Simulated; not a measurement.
**As: from a guess to a relaxed structure**

Aim: relax a trial structure of As and see where it ends.

Program: an electronic-structure code. Level of theory: DFT PBE, scalar-relativistic, plane waves, PAW. These are calculated values, not measurements.

1 further run of the same task is left out (it didn't finish).

### Step 1. Starting point

Symmetry: P6/mmm, No. 191, hexagonal system. The conventional cell has a = 3.554 Å, b = 3.554 Å, c = 7.756 Å, α = 90.00°, β = 90.00°, γ = 120.00°. Around As (site symmetry -6m2) lie 6 As at 2.05 Å. As (site symmetry 6/mmm) has 8 As at 3.55 to 3.88 Å as nearest neighbours. As (site symmetry 6/mmm) is surrounded by 6 As at 2.05 Å.

Coordinates:

```xyz
4
Lattice="3.5544 0.0000 0.0000 -1.7772 3.0782 0.0000 0.0000 0.0000 7.7556" Properties=species:S:1:pos:R:3 pbc="T T T"
As    0.0000    2.0521    0.0000
As    1.7772    1.0261    0.0000
As    0.0000    0.0000    3.8778
As    0.0000    0.0000    0.0000
```

A structure generator made this guess: random cell by space group and Wyckoff sites (P6/mmm, No. 191). Lengths come from tabulated atomic sizes and are only a guess.

### Step 2. The guess as it stands, on a coarse mesh

Contents of input.yaml:

```yaml
crystal:
  lattice:
    - [3.55435928, 0.0, 0.0]
    - [-1.77717964, 3.07816543, 0.0]
    - [0.0, 0.0, 7.75560144]
  atoms:
    - { symbol: As, position: [0.33333333, 0.66666667, 0.0] }
    - { symbol: As, position: [0.66666667, 0.33333333, 0.0] }
    - { symbol: As, position: [0.0, 0.0, 0.5] }
    - { symbol: As, position: [0.0, 0.0, 0.0] }
basis:
  ecutwfc: 420
kpoints:
  mp_grid: { grid: [6, 6, 2] }
hamiltonian:
  xc: pbe
scf:
  occupations: { method: gaussian, width: 0.1 }
  lower_state_search: "off"
output:
  forces: true
  stress: true
  eigenvalues: true
```

Started as:

```sh
$ dft run input.yaml --threads 1 --pin off --max-ram 2048MiB --backend cpu --events-out ev --progress --plain --runs-dir out
```

The log of the run, shortened:

```text
Warning: RAYON_NUM_THREADS=1 ignored (pool sized by the plan → 1); use --threads N
[...]
Pseudopotentials: kind: paw
Pseudopotential: As, paw, valence charge 15, recommended cutoff 420 eV (normal), As.paw
Functional definition: PBE
[...]
Crystal: 4 atoms, lattice volume = 84.853 Å³
Basis set: ecut = 420 eV, 1639 PW (Γ), exchange–correlation on 48×48×108 points (8 copies of the dense FFT grid, shifted against one another)
Bands: 36, of which v1, the nominal top of the filled ones, is band 30 counted from 1 (29 counted from 0)
Symmetry: 24 space group operations
Space group: P6/mmm (ITA 191), of the structure as read, at distance tolerance 4.4e-5 Å
k-points: 14 of 72
[...]
SCF iter   1: F=—  HF=-19401.409557 eV  |F-HF|=—  |Δ(HF+E_count)|=         —  Δρ=1.58e-2  dr2=1.28e0  ethr=1.77e-3  ⟨swp⟩=5.9  Hψ=2082  notcnv=0
[...]
SCF iter   9: F=-19401.335086 eV  HF=-19401.335086 eV  |F-HF|=1.95e-8  |Δ(HF+E_count)|=   1.63e-8  Δρ=4.86e-6  dr2=2.48e-8  ethr=1.67e-10  ⟨swp⟩=3.2  Hψ=1876  notcnv=0
[...]
SCF converged after 9 iterations
Free energy (F): -19401.335086 eV
[...]
E sigma→0 (E₀):  -19401.322145 eV
Entropy (-TS):   -0.025882 eV (-6.470 meV/atom)
Fermi energy:    10.375943 eV
[...]
--- Forces (eV/Å), atoms counted from 1 ---
  atom   1  As    -0.00000000     0.00000000    -0.00000000
  atom   2  As     0.00000000    -0.00000000     0.00000000
  atom   3  As     0.00000000     0.00000000     0.00000000
  atom   4  As     0.00000000     0.00000000     0.00000000
[...]
--- Stress (GPa, compression-positive) ---
      163.010542       0.000000      -0.000000
        0.000000     163.010542      -0.000000
       -0.000000      -0.000000      -5.022331
  P = ⅓ Tr σ = 106.9996 GPa (1069.996 kbar)
--- Band table (eV; the first three rows and the last of 14) ---
[...]
```

Run time: 2 s. Hardware: 1 thread of Intel Xeon 6975P-C (Granite Rapids), shared host; peak memory 0.36 GiB.

Read-out: pressure 107.0 GPa, largest force 0.00 eV/Å, gap on this mesh none (metal). A guess like this is first relaxed loosely on the coarse mesh.

### Step 3. A loose first relaxation

input.yaml, as its differences from that of step 2:

```diff
@@ -23 +23,6 @@
   eigenvalues: true
+relax:
+  adjacent_minimum: "off"
+  f_tol: 0.04
+  max_steps: 70
+  cell: { stress_tol: 0.4 }
```

Started as:

```sh
$ dft run input.yaml --threads 1 --pin off --max-ram 2048MiB --backend cpu --events-out ev --progress --plain --runs-dir out
```

The log of the run:

```text
Warning: RAYON_NUM_THREADS=1 ignored (pool sized by the plan → 1); use --threads N
Engine: dft, x86_64-unknown-linux-gnu
[... 3 set-up lines as earlier in the session ...]
  parameter kappa = 0.804
  parameter beta = 0.06672455060314922
  exchange = pbe_x(kappa = kappa, mu = beta*pi^2/3)
  correlation = pbe_c(beta = beta)
Crystal: 4 atoms, lattice volume = 84.853 Å³
Basis set: ecut = 420 eV, 1639 PW (Γ), exchange–correlation on 48×48×108 points (8 copies of the dense FFT grid, shifted against one another)
Bands: 36, of which v1, the nominal top of the filled ones, is band 30 counted from 1 (29 counted from 0)
[... 2 set-up lines as earlier in the session ...]
k-points: 14 of 72
Non-local potential: As, projectors of the file, l = 0: 2, l = 1: 2, l = 2: 3, l = 3: 1
PAW form: soft (Blöchl's): semilocal exchange-correlation on the pseudo side does not see the compensation charge
PAW one-centre angular grid: As, 590 points (default); XC on 64 Gauss nodes
Initial density: superposition of atomic densities (neutral atoms: chi_scale 0, normalization atom), corrected by the library's trained network
Initial wavefunctions: pseudopotential atomic-orbital guess
Functional: x = pbe(κ = 0.804, μ = 0.2195149727645171), c = pbe(β = 0.06672455060314922)
SCF iter   1: F=—  HF=-19401.409625 eV  |F-HF|=—  |Δ(HF+E_count)|=         —  Δρ=1.58e-2  dr2=1.28e0  ethr=1.77e-3  ⟨swp⟩=5.9  Hψ=2061  notcnv=0
preconditioner: auto → LDOS  [metal: Δε(μ)=0.005 eV  Ē_g=10.112 eV  σ=0.100 eV  W_gap=0.03  n_scr=24 (ndim 8)  ℏωp=17.2 eV  f_vac=0.161  D(μ)=5.96/eV (n_scr^D=56)  β→1.0]
SCF iter   2: F=—  HF=-19401.329658 eV  |F-HF|=—  |Δ(HF+E_count)|=   8.00e-2  Δρ=4.74e-3  dr2=1.60e-2  ethr=1.77e-3  ⟨swp⟩=2.1  Hψ=674  notcnv=0  defer=13
SCF iter   3: F=—  HF=-19401.336632 eV  |F-HF|=—  |Δ(HF+E_count)|=   6.97e-3  Δρ=1.57e-3  dr2=5.79e-3  ethr=2.67e-5  ⟨swp⟩=2.0  Hψ=967  notcnv=0  defer=13
SCF iter   4: F=—  HF=-19401.335217 eV  |F-HF|=—  |Δ(HF+E_count)|=   1.41e-3  Δρ=6.44e-4  dr2=6.06e-4  ethr=9.66e-6  ⟨swp⟩=2.0  Hψ=907  notcnv=0  defer=13
SCF iter   5: F=—  HF=-19401.335073 eV  |F-HF|=—  |Δ(HF+E_count)|=   1.43e-4  Δρ=2.59e-4  dr2=7.20e-5  ethr=1.01e-6  ⟨swp⟩=2.1  Hψ=872  notcnv=0  defer=13
SCF iter   6: F=—  HF=-19401.335086 eV  |F-HF|=—  |Δ(HF+E_count)|=   1.27e-5  Δρ=6.85e-5  dr2=4.13e-6  ethr=1.20e-7  ⟨swp⟩=2.0  Hψ=627  notcnv=0  defer=13
SCF iter   7: F=—  HF=-19401.335086 eV  |F-HF|=—  |Δ(HF+E_count)|=   2.54e-7  Δρ=2.96e-5  dr2=5.55e-7  ethr=6.89e-9  ⟨swp⟩=2.0  Hψ=884  notcnv=0  defer=13
SCF iter   8: F=—  HF=-19401.335086 eV  |F-HF|=—  |Δ(HF+E_count)|=   3.41e-8  Δρ=1.14e-5  dr2=2.83e-7  ethr=1.67e-10  ⟨swp⟩=8.9  Hψ=2562  notcnv=0
SCF iter   9: F=-19401.335086 eV  HF=-19401.335086 eV  |F-HF|=1.98e-8  |Δ(HF+E_count)|=   1.65e-8  Δρ=4.88e-6  dr2=2.51e-8  ethr=1.67e-10  ⟨swp⟩=3.2  Hψ=1876  notcnv=0
SCF 1 converged in 9 iterations: F = -19401.335086 eV  dr2 = 2.51e-8
relax step   1: F+E_penalty+E_count = -19401.33508619 eV  Δ(F+E_penalty+E_count) = +0.000e0 eV  max|allowed force component| = 5.782e-19 eV/Å  Δτ_max = 0.0000 Å  P = +107.000 GPa  Ω = 84.853 Å³  (9 SCF iters, dr2 threshold 1.00e-7 eV, accepted)
[... from here on, the SCF cycles and remarks between the steps are left out ...]
relax step   2: F+E_penalty+E_count = -19408.23795747 eV  Δ(F+E_penalty+E_count) = -6.903e0 eV  max|allowed force component| = 2.891e-19 eV/Å  Δτ_max = 0.0000 Å  P = +66.887 GPa  Ω = 93.140 Å³  energy of the carried Pulay correction = -2.237e-3 eV  (10 SCF iters, dr2 threshold 4.00e-7 eV, accepted)
relax step   3: F+E_penalty+E_count = -19412.75620403 eV  Δ(F+E_penalty+E_count) = -4.518e0 eV  max|allowed force component| = 2.891e-19 eV/Å  Δτ_max = 0.0000 Å  P = +42.149 GPa  Ω = 101.570 Å³  energy of the carried Pulay correction = -4.285e-3 eV  (11 SCF iters, dr2 threshold 4.00e-7 eV, accepted)
relax step   4: F+E_penalty+E_count = -19415.77497953 eV  Δ(F+E_penalty+E_count) = -3.019e0 eV  max|allowed force component| = 1.446e-19 eV/Å  Δτ_max = 0.0000 Å  P = +24.640 GPa  Ω = 109.986 Å³  energy of the carried Pulay correction = -6.123e-3 eV  (9 SCF iters, dr2 threshold 4.00e-7 eV, accepted)
relax step   5: F+E_penalty+E_count = -19417.52600442 eV  Δ(F+E_penalty+E_count) = -1.751e0 eV  max|allowed force component| = 5.782e-19 eV/Å  Δτ_max = 0.0000 Å  P = +11.584 GPa  Ω = 117.959 Å³  energy of the carried Pulay correction = -7.681e-3 eV  (11 SCF iters, dr2 threshold 4.00e-7 eV, accepted)
relax step   6: F+E_penalty+E_count = -19418.38594433 eV  Δ(F+E_penalty+E_count) = -8.599e-1 eV  max|allowed force component| = 8.674e-19 eV/Å  Δτ_max = 0.0000 Å  P = +1.769 GPa  Ω = 123.452 Å³  energy of the carried Pulay correction = -8.553e-3 eV  (7 SCF iters, dr2 threshold 4.00e-7 eV, accepted)
relax step   7: F+E_penalty+E_count = -19418.70487962 eV  Δ(F+E_penalty+E_count) = -3.189e-1 eV  max|allowed force component| = 2.566e-18 eV/Å  Δτ_max = 0.0000 Å  P = -1.511 GPa  Ω = 120.597 Å³  energy of the carried Pulay correction = -7.763e-3 eV  (6 SCF iters, dr2 threshold 4.00e-7 eV, accepted)
relax step   8: F+E_penalty+E_count = -19419.01516877 eV  Δ(F+E_penalty+E_count) = -3.103e-1 eV  max|allowed force component| = 2.313e-18 eV/Å  Δτ_max = 0.0000 Å  P = -3.098 GPa  Ω = 115.885 Å³  energy of the carried Pulay correction = -6.602e-3 eV  (6 SCF iters, dr2 threshold 4.00e-7 eV, accepted)
relax step   9: F+E_penalty+E_count = -19419.30730849 eV  Δ(F+E_penalty+E_count) = -2.921e-1 eV  max|allowed force component| = 3.469e-18 eV/Å  Δτ_max = 0.0000 Å  P = -3.871 GPa  Ω = 110.615 Å³  energy of the carried Pulay correction = -5.282e-3 eV  (6 SCF iters, dr2 threshold 4.00e-7 eV, accepted)
relax step  10: F+E_penalty+E_count = -19419.52103849 eV  Δ(F+E_penalty+E_count) = -2.137e-1 eV  max|allowed force component| = 1.388e-17 eV/Å  Δτ_max = 0.0000 Å  P = -2.817 GPa  Ω = 104.081 Å³  energy of the carried Pulay correction = -3.622e-3 eV  (7 SCF iters, dr2 threshold 4.00e-7 eV, accepted)
relax step  11: F+E_penalty+E_count = -19419.59111880 eV  Δ(F+E_penalty+E_count) = -7.008e-2 eV  max|allowed force component| = 8.963e-18 eV/Å  Δτ_max = 0.0000 Å  P = +0.842 GPa  Ω = 97.789 Å³  energy of the carried Pulay correction = -2.006e-3 eV  (7 SCF iters, dr2 threshold 4.00e-7 eV, accepted)
relax step  12: F+E_penalty+E_count = -19419.60858259 eV  Δ(F+E_penalty+E_count) = -1.746e-2 eV  max|allowed force component| = 9.252e-18 eV/Å  Δτ_max = 0.0000 Å  P = +0.163 GPa  Ω = 96.798 Å³  energy of the carried Pulay correction = -1.693e-3 eV  (6 SCF iters, dr2 threshold 4.00e-7 eV, accepted)
relax step  13: F+E_penalty+E_count = -19419.60341463 eV  Δ(F+E_penalty+E_count) = +5.168e-3 eV  max|allowed force component| = 3.238e-17 eV/Å  Δτ_max = 0.0000 Å  P = +0.233 GPa  Ω = 94.021 Å³  energy of the carried Pulay correction = -8.644e-4 eV  (6 SCF iters, dr2 threshold 4.00e-7 eV, rejected (line search))
relax step  14: F+E_penalty+E_count = -19419.61464253 eV  Δ(F+E_penalty+E_count) = -6.060e-3 eV  max|allowed force component| = 4.626e-18 eV/Å  Δτ_max = 0.0000 Å  P = -0.108 GPa  Ω = 95.877 Å³  energy of the carried Pulay correction = -1.411e-3 eV  (8 SCF iters, accepted)
relax step  15: F+E_penalty+E_count = -19420.10996447 eV  Δ(F+E_penalty+E_count) = -4.953e-1 eV  max|allowed force component| = 6.939e-18 eV/Å  Δτ_max = 0.0000 Å  P = +5.843 GPa  Ω = 95.877 Å³  stress off target by 8.72e0 GPa  SCF on the basis re-selected at this cell (its energy is not comparable with the rows above)  (7 SCF iters)
relax step  16: F+E_penalty+E_count = -19420.26447318 eV  Δ(F+E_penalty+E_count) = -1.545e-1 eV  max|allowed force component| = 4.626e-18 eV/Å  Δτ_max = 0.0000 Å  P = +3.298 GPa  Ω = 98.262 Å³  energy of the carried Pulay correction = -3.474e-4 eV  (6 SCF iters, dr2 threshold 4.00e-7 eV, accepted)
relax step  17: F+E_penalty+E_count = -19420.36834352 eV  Δ(F+E_penalty+E_count) = -1.039e-1 eV  max|allowed force component| = 4.626e-18 eV/Å  Δτ_max = 0.0000 Å  P = +0.314 GPa  Ω = 102.882 Å³  energy of the carried Pulay correction = -1.307e-3 eV  (7 SCF iters, dr2 threshold 4.00e-7 eV, accepted)
relax step  18: F+E_penalty+E_count = -19420.59574493 eV  Δ(F+E_penalty+E_count) = -2.274e-1 eV  max|allowed force component| = 1.330e-17 eV/Å  Δτ_max = 0.0000 Å  P = +0.131 GPa  Ω = 100.433 Å³  energy of the carried Pulay correction = -7.003e-4 eV  (6 SCF iters, dr2 threshold 4.00e-7 eV, accepted)
relax step  19: F+E_penalty+E_count = -19420.52226547 eV  Δ(F+E_penalty+E_count) = +7.348e-2 eV  max|allowed force component| = 2.255e-17 eV/Å  Δτ_max = 0.0000 Å  P = +4.626 GPa  Ω = 95.919 Å³  energy of the carried Pulay correction = +9.603e-5 eV  (7 SCF iters, dr2 threshold 4.00e-7 eV, rejected (line search))
relax step  20: F+E_penalty+E_count = -19420.63952373 eV  Δ(F+E_penalty+E_count) = -4.378e-2 eV  max|allowed force component| = 1.850e-17 eV/Å  Δτ_max = 0.0000 Å  P = -0.169 GPa  Ω = 101.281 Å³  energy of the carried Pulay correction = -8.669e-4 eV  (9 SCF iters, accepted)
relax step  21: F+E_penalty+E_count = -19420.64070336 eV  Δ(F+E_penalty+E_count) = -1.180e-3 eV  max|allowed force component| = 4.626e-18 eV/Å  Δτ_max = 0.0000 Å  P = +0.031 GPa  Ω = 101.074 Å³  energy of the carried Pulay correction = -8.185e-4 eV  (6 SCF iters, dr2 threshold 4.00e-7 eV, accepted)
relax step  22: F+E_penalty+E_count = -19420.64511434 eV  Δ(F+E_penalty+E_count) = -4.411e-3 eV  max|allowed force component| = 1.388e-17 eV/Å  Δτ_max = 0.0000 Å  P = +0.102 GPa  Ω = 101.074 Å³  stress off target by 1.82e-1 GPa  SCF on the basis re-selected at this cell (its energy is not comparable with the rows above)  (5 SCF iters)
basis re-selected at this cell: Δ(F+E_penalty+E_count) = -4.411e-3 eV, ΔP = +0.071 GPa vs the last step (what re-selecting the basis moved, of the pressure what is left beyond the Pulay correction that the steps carried, after the strain that the cell walked since its last selection, with what the two solves' SCF thresholds leave and, on support functions, any second-order correction that the steps lacked; it is no measure of the basis error at this ecutwfc). The dense FFT grid was sized anew with the basis: this SCF ran on 36×36×32 points, the steps before it on 32×32×36, so part of this shift can come from that change (see relax.cell in the input reference). This SCF's stress stands 1.82e-1 GPa from its target on what of the cell is left free (relax.cell.stress_tol is 4.00e-1 GPa) and its largest allowed force component is 1.39e-17 eV/Å (relax.f_tol is 4.00e-2 eV/Å): within both
SCF converged after 5 iterations
Free energy (F): -19420.645114 eV
Harris-Foulkes:  -19420.645114 eV  (|F-HF|=1.68e-9)
Internal energy: -19420.610158 eV  (E = F + TS)
E sigma→0 (E₀):  -19420.627636 eV
Entropy (-TS):   -0.034956 eV (-8.739 meV/atom)
Fermi energy:    8.217318 eV
--- Per-component energies (eV) ---
  E_band       = -1081.245553
  E_kinetic    = 406.413480
  E_local      = -7850.707280  (includes V_loc(G=0)·N_el)
  E_nonlocal   = -2683.101920
  E_hartree    = 4213.467510
  E_xc         = -314.022633
  E_vxc        = -312.958001  (∫ρ·V_xc dr)
  E_paw        = -7338.134481  (= ΣΔE_a)
  E_vpaw       = 932.173934  (= ΣTr[D̂ρ^β])
  E_aug_tail   = 0.000038  (compensation charges beyond the density's cutoff)
  E_ewald      = -5854.524873
  E_smearing   = -0.034956  (= −TS)
  E_closure    = 0.000000  (closes the sum)
  Σ components = -19420.645114   (vs F -19420.645114, Δ=0.00e0)
--- Forces (eV/Å), atoms counted from 1 ---
  atom   1  As    -0.00000000     0.00000000    -0.00000000
  atom   2  As     0.00000000    -0.00000000     0.00000000
  atom   3  As     0.00000000    -0.00000000     0.00000000
  atom   4  As    -0.00000000    -0.00000000     0.00000000
  max |Σ_I F_I| component: 8.41e-30 eV/Å
--- Stress (GPa, compression-positive) ---
        0.181626       0.000000       0.000000
        0.000000       0.181626      -0.000000
        0.000000      -0.000000      -0.057656
  P = ⅓ Tr σ = 0.1019 GPa (1.019 kbar)
--- Band table (eV; the first three rows and the last of 14) ---
  k-point 0: bands = ["-29.0191", "-28.9167", "-28.9167", "-28.8361", "-28.8361", "-28.2924", "-28.2584", "-28.2584", "-28.1433", "-28.1433", "-27.6754", "-27.6754", "-27.6593", "-27.6593", "-27.6266", "-27.6266", "-27.6203", "-27.6167", "-27.6167", "-27.5994", "-6.6108", "-2.5857", "0.0291", "1.0990", "1.4252", "3.5498", "3.5498", "4.8496", "4.8496", "7.2487", "8.9954", "8.9954", "9.7019", "12.6738", "14.1738", "14.1738"]
[... 3 lines left out ...]
--- Relaxed structure (20 steps of the walk, 18 accepted, 2 SCFs on fresh bases) ---
  F+E_penalty+E_count = -19420.64511434 eV   max|allowed force component| = 1.388e-17 eV/Å   (the final SCF, on the basis selected at the relaxed cell)
  cell:  # Å, volume = 101.0739 Å³
    - [4.9987059502893265, -3.648725393730329e-34, 4.673405627497875e-33]
    - [-2.4993529751446633, 4.3290063389989895, -1.5272452146284742e-33]
    - [9.517533445197524e-33, 2.9459032092278047e-33, 4.670822443031696]
  atoms:
    - { symbol: As, position: [0.33333333333333337, 0.6666666666666667, 6.339649403553427e-35] }
    - { symbol: As, position: [0.6666666666666667, 0.33333333333333337, 6.840730377593144e-36] }
    - { symbol: As, position: [4.234033319219692e-34, 1.0682497757598782e-34, 0.5] }
    - { symbol: As, position: [4.460522870681565e-34, -2.165013368222594e-35, -7.01776080036328e-35] }
```

Run time: 43 s. Hardware: 1 thread of Intel Xeon 6975P-C (Granite Rapids), shared host; peak memory 0.42 GiB.

Step by step:

```
step  E - E(step 1) (eV/cell)  largest force component (eV/Å)  pressure (GPa)  volume (Å³)
   1                   0.0000                          0.0000          107.00        84.85
   2                  -6.9029                          0.0000           66.89        93.14
   3                 -11.4211                          0.0000           42.15       101.57
   4                 -14.4399                          0.0000           24.64       109.99
   5                 -16.1909                          0.0000           11.58       117.96
   6                 -17.0509                          0.0000            1.77       123.45
   7                 -17.3698                          0.0000           -1.51       120.60
   8                 -17.6801                          0.0000           -3.10       115.89
   9                 -17.9722                          0.0000           -3.87       110.62
  10                 -18.1860                          0.0000           -2.82       104.08
  11                 -18.2560                          0.0000            0.84        97.79
  12                 -18.2735                          0.0000            0.16        96.80
  13                 -18.2683                          0.0000            0.23        94.02
  14                 -18.2796                          0.0000           -0.11        95.88
  15                 -18.7749                          0.0000            5.84        95.88
  16                 -18.9294                          0.0000            3.30        98.26
  17                 -19.0333                          0.0000            0.31       102.88
  18                 -19.2607                          0.0000            0.13       100.43
  19                 -19.1872                          0.0000            4.63        95.92
  20                 -19.3044                          0.0000           -0.17       101.28
  21                 -19.3056                          0.0000            0.03       101.07
  22                 -19.3100                          0.0000            0.10       101.07
```

Step 1 is the start. Steps 15, 22 each repeat the geometry before them on a plane-wave basis chosen anew, so the energy can jump there without any move. Steps 13, 19 were tried and not accepted.

|  | before | after | change |
| --- | --- | --- | --- |
| a (Å) | 3.554 | 4.999 | +40.6 % |
| b (Å) | 3.554 | 4.999 | +40.6 % |
| c (Å) | 7.756 | 4.671 | -39.8 % |
| volume (Å³/atom) | 21.21 | 25.27 | +19.1 % |
| shortest distance (Å) | 2.052 | 2.335 | +13.8 % |
| space group (0.01 Å) | P6/mmm | P6/mmm | same |

The run keeps the 24 symmetry operations of the start, so it could not have lowered the symmetry.

(Continued in part 2 of 2.)
